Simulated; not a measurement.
# Ti3B4: from a guess to a relaxed structure, part 2 of 2

Where does this trial cell of Ti3B4 go when cell and atoms are let free?

DFT PBE, scalar-relativistic, plane waves, PAW.

### Step 5. Final relaxation

The end of the coarse run is made exact in the group found at a tolerance of 0.06 Å and reduced to its primitive cell.

The input, input.yaml:

```yaml
crystal:
  lattice:
    - [4.5005498687, 0.0, 0.0]
    - [0.0, 4.5005498687, 0.0]
    - [0.0, 0.0, 4.5005498687]
  atoms:
    - { symbol: Ti, position: [0.5, 0.0, 0.0] }
    - { symbol: Ti, position: [0.0, 0.5, 0.0] }
    - { symbol: Ti, position: [0.0, 0.0, 0.5] }
    - { symbol: B, position: [0.0, 0.5, 0.5] }
    - { symbol: B, position: [0.5, 0.0, 0.5] }
    - { symbol: B, position: [0.5, 0.5, 0.0] }
    - { symbol: B, position: [0.0, 0.0, 0.0] }
basis:
  ecutwfc: 420
kpoints:
  mp_grid: { grid: [8, 8, 8] }
hamiltonian:
  xc: pbe
scf:
  occupations: { method: gaussian, width: 0.1 }
output:
  forces: true
  stress: true
  eigenvalues: true
relax:
  adjacent_minimum: "off"
  f_tol: 0.01
  max_steps: 80
  cell: { stress_tol: 0.05 }
```

On the command line:

```
dft run input.yaml --threads 1 --pin off --max-ram 2560MiB --backend cpu --events-out ev --progress --plain --runs-dir out
```

The log of the run, cut to the lines that bear on the results:

```text
Warning: RAYON_NUM_THREADS=1 ignored (pool sized by the plan → 1); use --threads N
[...]
Pseudopotentials: kind: paw
Pseudopotential: Ti, paw, valence charge 12, recommended cutoff 420 eV (normal), Ti.paw
Pseudopotential: B, paw, valence charge 3, recommended cutoff 420 eV (normal), B.paw
Functional definition: PBE
[...]
Crystal: 7 atoms, lattice volume = 91.158 Å³
Basis set: ecut = 420 eV, 1791 PW (Γ), exchange–correlation on 64×64×64 points (8 copies of the dense FFT grid, shifted against one another)
Bands: 31, of which v1, the nominal top of the filled ones, is band 24 counted from 1 (23 counted from 0)
Symmetry: 48 space group operations
Space group: Pm-3m (ITA 221), of the structure as read, at distance tolerance 4.5e-5 Å
k-points: 35 of 512
[...]
SCF iter   1: F=—  HF=-8119.580917 eV  |F-HF|=—  |Δ(HF+E_count)|=         —  Δρ=4.61e-3  dr2=2.29e-2  ethr=1.77e-3  ⟨swp⟩=4.0  Hψ=4310  notcnv=0
[...]
--- Band table (eV; the first three rows and the last of 35) ---
[...]
--- Relaxed structure (2 steps of the walk, 2 accepted, 1 SCFs on fresh bases) ---
  F+E_penalty+E_count = -8119.57825958 eV   max|allowed force component| = 4.780e-30 eV/Å   (the final SCF, on the basis selected at the relaxed cell)
  cell:  # Å, volume = 91.3419 Å³
    - [4.503566876111188, -3.209883240645393e-35, 0.0]
    - [3.209883240645393e-35, 4.503566876111188, -3.611118645726067e-35]
    - [-3.209883240645393e-35, -3.611118645726067e-35, 4.503566876111188]
  atoms:
    - { symbol: Ti, position: [0.5, 7.641645388479209e-36, 1.528329077695842e-36] }
    - { symbol: Ti, position: [-4.457626476612872e-35, 0.5, 3.311379668340991e-36] }
    - { symbol: Ti, position: [-2.1396607087741788e-35, -1.3754961699262579e-35, 0.5] }
    - { symbol: B, position: [-4.992541653806417e-35, 0.5, 0.5] }
    - { symbol: B, position: [0.5, 3.0821303066866146e-35, 0.5] }
    - { symbol: B, position: [0.5, 0.5, -2.0377721035944556e-36] }
    - { symbol: B, position: [1.4264404725161194e-35, -4.839708746036832e-36, -2.037772103594456e-36] }
```

It took 37 s on 1 thread of Intel Xeon at 2.50GHz (Skylake/Cascade Lake), shared host; peak memory 0.42 GiB.

Relaxation path:

```csv
step,energy from step 1 (eV/cell),largest force component (eV/Å),pressure (GPa),volume (Å³)
1,0.0000,0.0000,0.28,91.16
2,-0.0001,0.0000,0.01,91.34
3,-0.0001,0.0000,0.01,91.34
```

Step 1 is the start. Step 3 repeats the geometry before it on a plane-wave basis chosen anew for that cell, so its energy need not be comparable with the rows above.

|  | before | after | change |
| --- | --- | --- | --- |
| a (Å) | 4.501 | 4.504 | +0.1 % |
| b (Å) | 4.501 | 4.504 | +0.1 % |
| c (Å) | 4.501 | 4.504 | +0.1 % |
| volume (Å³/atom) | 13.02 | 13.05 | +0.2 % |
| shortest distance (Å) | 2.250 | 2.252 | +0.1 % |
| space group (0.01 Å) | Pm-3m | Pm-3m | same |

Forces and stress were held to the start's 48 operations: a distortion of lower symmetry was not tested.

### Step 6. Changing settings: ecutwfc 29.4 Ry, xc revpbe

The input, input.yaml:

```yaml
crystal:
  lattice:
    - [4.5035668761, 0.0, 0.0]
    - [0.0, 4.5035668761, 0.0]
    - [0.0, 0.0, 4.5035668761]
  atoms:
    - { symbol: Ti, position: [0.5, 0.0, 0.0] }
    - { symbol: Ti, position: [0.0, 0.5, 0.0] }
    - { symbol: Ti, position: [0.0, 0.0, 0.5] }
    - { symbol: B, position: [0.0, 0.5, 0.5] }
    - { symbol: B, position: [0.5, 0.0, 0.5] }
    - { symbol: B, position: [0.5, 0.5, 0.0] }
    - { symbol: B, position: [0.0, 0.0, 0.0] }
basis:
  ecutwfc: "29.4 Ry"
kpoints:
  mp_grid: { grid: [8, 8, 8] }
hamiltonian:
  xc: revpbe
scf:
  occupations: { method: gaussian, width: 0.1 }
output:
  forces: true
  eigenvalues: true
  stress: true
```

On the command line:

```
dft run input.yaml --threads 1 --pin off --max-ram 2560MiB --backend cpu --events-out ev --progress --plain --runs-dir out
```

The log of the run, cut to the lines that bear on the results:

```text
Warning: basis.ecutwfc = 400.00737781602356 eV is below the records' recommended 420 eV, and the density's cutoff is lower with it unless basis.ecutrho_ratio is high enough to keep the records' density cutoff: compare with a run at a higher cutoff
Warning: RAYON_NUM_THREADS=1 ignored (pool sized by the plan → 1); use --threads N
[...]
[... 3 set-up lines as earlier in the session ...]
Functional definition: revPBE
[...]
Crystal: 7 atoms, lattice volume = 91.342 Å³
Basis set: ecut = 400.00737781602356 eV, 1647 PW (Γ), exchange–correlation on 60×60×60 points (8 copies of the dense FFT grid, shifted against one another)
Bands: 31, of which v1, the nominal top of the filled ones, is band 24 counted from 1 (23 counted from 0)
[... 2 set-up lines as earlier in the session ...]
k-points: 35 of 512
[...]
SCF iter   1: F=—  HF=-8132.229234 eV  |F-HF|=—  |Δ(HF+E_count)|=         —  Δρ=4.84e-3  dr2=2.48e-2  ethr=1.77e-3  ⟨swp⟩=4.0  Hψ=4272  notcnv=0
[...]
SCF iter   7: F=-8132.226851 eV  HF=-8132.226851 eV  |F-HF|=1.19e-7  |Δ(HF+E_count)|=   1.74e-6  Δρ=6.44e-6  dr2=3.33e-8  ethr=2.08e-10  ⟨swp⟩=8.6  Hψ=4231  notcnv=0
[...]
SCF converged after 7 iterations
Free energy (F): -8132.226851 eV
[...]
E sigma→0 (E₀):  -8132.216041 eV
Entropy (-TS):   -0.021621 eV (-3.089 meV/atom)
Fermi energy:    9.206274 eV
[...]
--- Forces (eV/Å), atoms counted from 1 ---
  atom   1  Ti    -0.00000000    -0.00000000    -0.00000000
  atom   2  Ti     0.00000000     0.00000000     0.00000000
  atom   3  Ti     0.00000000     0.00000000     0.00000000
  atom   4  B      0.00000000     0.00000000     0.00000000
  atom   5  B      0.00000000    -0.00000000    -0.00000000
  atom   6  B      0.00000000     0.00000000    -0.00000000
  atom   7  B     -0.00000000     0.00000000     0.00000000
[...]
--- Stress (GPa, compression-positive) ---
        2.229017      -0.000000       0.000000
       -0.000000       2.229017       0.000000
        0.000000      -0.000000       2.229017
  P = ⅓ Tr σ = 2.2290 GPa (22.290 kbar)
--- Band table (eV; the first three rows and the last of 35) ---
[...]
```

Wall time 11 s (1 thread of Intel Xeon at 2.50GHz (Skylake/Cascade Lake), shared host); peak memory 0.39 GiB.

```
    run     ending   energy change  pressure (GPa)  gap (eV)  force (eV/Å)  cycles  time
 step 5  converged               -             0.0      0.00          0.00       -  37 s
variant  converged  not comparable             2.2      0.00          0.00       7  11 s
```

After a change of functional the difference of the totals has no physical meaning; the pressure goes from 0.0 to 2.2 GPa. The cutoff changed too. The cutoff is under what these potentials recommend, as the log warns, so basis error is mixed in.

### Step 7. Summary of results

This closing draws on all 2 parts. Changes of volume or cell count from the first structure of part 1.

| quantity | value |
| --- | --- |
| symmetry at the end (tolerance 0.05 Å) | space group Pm-3m (No. 221) |
| conventional cell | a = 4.504 Å, b = 4.504 Å, c = 4.504 Å, α = 90.00°, β = 90.00°, γ = 90.00° |
| volume | 13.05 Å³/atom |
| energy over the elements | +0.44 eV/atom |
| gap on the mesh | none (metal) |

What this shows: The space group Pm-3m (No. 221) is kept, and the volume per atom grows by 9.6 % from the first guess. The formation energy is positive, so the separate elements lie lower. No finished test with a distortion of lower symmetry is shown, so the end may be a saddle point. Other magnetic orders were not searched.
